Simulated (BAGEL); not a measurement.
# AlHSeClF (SMILES [F][Al]([Cl])[SeH]): HF/3-21G (density fitting with qzvpp-jkfit)

Aim: the vertical ionisation energy of AlHSeClF at HF/3-21G (density fitting with qzvpp-jkfit), from 2 runs. 

Program for the calculation: BAGEL 1.2.2.

2 further runs of the same task are left out: 2 set aside as unsound or not needed.

**1. The system as given**

AlHSeClF has 5 atoms, charge 0, and is taken as a singlet. SMILES: `[F][Al]([Cl])[SeH]`. The shape is that of a PBE0-D4/def2-TZVP optimisation. This is one conformer, not always the lowest.

Bond lengths: F1–Al2 1.639 Å, Al2–Cl3 2.075 Å, Al2–Se4 2.288 Å, Se4–H5 1.471 Å. Angles: F1–Al2–Cl3 119.3°, F1–Al2–Se4 120.1°, Cl3–Al2–Se4 120.6°, Al2–Se4–H5 90.0°.

**2. The energy at HF/3-21G (density fitting with qzvpp-jkfit)**

Input file input.json:

```json
{ "bagel" : [

{
  "title" : "molecule",
  "basis" : "3-21g",
  "df_basis" : "qzvpp-jkfit",
  "angstrom" : "true",
  "geometry" : [
    { "atom" : "F", "xyz" : [      -0.980100,      -1.076700,       1.078400 ] },
    { "atom" : "Al", "xyz" : [       0.304900,      -0.385300,       0.331200 ] },
    { "atom" : "Cl", "xyz" : [       2.221200,      -1.013700,       0.819200 ] },
    { "atom" : "Se", "xyz" : [      -0.020900,       1.253900,      -1.231300 ] },
    { "atom" : "H", "xyz" : [      -1.475100,       1.148200,      -1.039000 ] }
  ]
},

{
  "title" : "hf",
  "charge" : 0
},

{
  "title" : "print",
  "file" : "orbitals.molden",
  "orbitals" : "true"
}

]}
```

Command:

```sh
BAGEL_NUM_THREADS=1 BAGEL input.json > input.out
```

The log of the run:

```text
* using 1 threads per process

  ===============================================================
  ===============================================================

  *** Geometry ***

  { "atom" : "F", "xyz" : [     -1.852121,     -2.034668,      2.037881 ] },
  { "atom" : "Al", "xyz" : [      0.576177,     -0.728111,      0.625877 ] },
  { "atom" : "Cl", "xyz" : [      4.197460,     -1.915615,      1.548064 ] },
  { "atom" : "Se", "xyz" : [     -0.039495,      2.369528,     -2.326820 ] },
  { "atom" : "H", "xyz" : [     -2.787535,      2.169784,     -1.963425 ] },

  Number of auxiliary basis functions:      617

  Since a DF basis is specified, we compute 2- and 3-index integrals:
    o Being stored without compression. Storage requirement is 0.017 GB

  Number of basis functions:       59
  Number of electrons      :       74

    * METHOD: MOLECULE                             0.30

  *** RHF ***

  === Nuclear Repulsion ===
   367.8300974957

      * DIIS with orbital gradients will be used.

  === RHF iteration (3-21g) ===
      0      -3185.89855409          0.01894705           0.09
      1      -3185.99244614          0.01161028           0.09
      2      -3186.02600474          0.00085427           0.09
      3      -3186.02662367          0.00024434           0.10
      4      -3186.02668314          0.00006695           0.11
      5      -3186.02668923          0.00001783           0.09
      6      -3186.02668972          0.00000332           0.09
      7      -3186.02668973          0.00000100           0.09
      8      -3186.02668973          0.00000032           0.09
      9      -3186.02668973          0.00000008           0.10
     10      -3186.02668973          0.00000003           0.09
     11      -3186.02668973          0.00000001           0.09
    * SCF iteration converged.

    * Permanent dipole moment:
           (    0.628316,    -0.294576,     0.245476) a.u.

    * METHOD: HF                                   1.32

    * METHOD: PRINT                                0.01

  ===============================================================
```

Run time: 1.9 s. Hardware: 1 thread of Arm Neoverse V2, shared host; peak memory 0.11 GiB.

**3. The doublet cation, same level**

Input file input.json:

```json
{ "bagel" : [

{
  "title" : "molecule",
  "basis" : "3-21g",
  "df_basis" : "qzvpp-jkfit",
  "angstrom" : "true",
  "geometry" : [
    { "atom" : "F", "xyz" : [   -0.980100,   -1.076700,    1.078400 ] },
    { "atom" : "Al", "xyz" : [    0.304900,   -0.385300,    0.331200 ] },
    { "atom" : "Cl", "xyz" : [    2.221200,   -1.013700,    0.819200 ] },
    { "atom" : "Se", "xyz" : [   -0.020900,    1.253900,   -1.231300 ] },
    { "atom" : "H", "xyz" : [   -1.475100,    1.148200,   -1.039000 ] }
  ]
},
{ "title" : "uhf", "charge" : 1, "nopen" : 1 },
{ "title" : "print", "file" : "orbitals.molden", "orbitals" : "true" }

]}
```

Command:

```sh
BAGEL_NUM_THREADS=1 BAGEL input.json > input.out
```

The log of the run:

```text
* using 1 threads per process

  ===============================================================
  ===============================================================

  *** Geometry ***

  { "atom" : "F", "xyz" : [     -1.852121,     -2.034668,      2.037881 ] },
  { "atom" : "Al", "xyz" : [      0.576177,     -0.728111,      0.625877 ] },
  { "atom" : "Cl", "xyz" : [      4.197460,     -1.915615,      1.548064 ] },
  { "atom" : "Se", "xyz" : [     -0.039495,      2.369528,     -2.326820 ] },
  { "atom" : "H", "xyz" : [     -2.787535,      2.169784,     -1.963425 ] },

  Number of auxiliary basis functions:      617

  Since a DF basis is specified, we compute 2- and 3-index integrals:
    o Being stored without compression. Storage requirement is 0.017 GB

  Number of basis functions:       59
  Number of electrons      :       74

    * METHOD: MOLECULE                             0.29

  *** Open-shell HF ***

  === Nuclear Repulsion ===
   367.8300974957

      * DIIS with orbital gradients will be used.

  === UHF iteration (3-21g) ===
      0      -3185.48720663          0.04161927           0.18
      1      -3185.62752419          0.02662865           0.18
      2      -3185.65863836          0.01647818           0.17
      3      -3185.67527434          0.00069488           0.17
      4      -3185.67546149          0.00025038           0.17
      5      -3185.67550372          0.00006745           0.17
      6      -3185.67551837          0.00001909           0.17
      7      -3185.67552485          0.00000464           0.16
      8      -3185.67552711          0.00000188           0.16
      9      -3185.67552826          0.00000116           0.17
     10      -3185.67552885          0.00000069           0.17
     11      -3185.67552912          0.00000029           0.16
     12      -3185.67552917          0.00000008           0.17
     13      -3185.67552918          0.00000003           0.17
     14      -3185.67552918          0.00000001           0.17
     15      -3185.67552918          0.00000000           0.17
    * SCF iteration converged.

    * S^2 (UHF) is 0.7557

    * Permanent dipole moment:
           (    1.254442,    -1.511007,     1.381157) a.u.

    * METHOD: UHF                                  2.91

    * METHOD: PRINT                                0.01

  ===============================================================
```

Wall time 3.6 s (1 thread of Arm Neoverse V2, shared host); peak memory 0.12 GiB.

**4. Results**

At HF/3-21G (density fitting with qzvpp-jkfit):

| quantity | value |
| --- | --- |
| singlet AlHSeClF: total energy | -3186.02669 Eh |
| singlet AlHSeClF: dipole moment | 1.87 D |
| singlet AlHSeClF: HOMO energy | -10.57 eV |
| singlet AlHSeClF: LUMO energy | 1.74 eV |
| singlet AlHSeClF: HOMO–LUMO gap | 12.31 eV |
| doublet cation: total energy | -3185.67553 Eh |
| doublet cation: ⟨S²⟩ | 0.756 |
| vertical ionisation energy (to the doublet cation) | 9.556 eV |

Removing an electron at fixed nuclei costs 9.56 eV (220 kcal/mol). The negative HOMO energy of the first species, 10.57 eV, lies 1.01 eV above that difference.
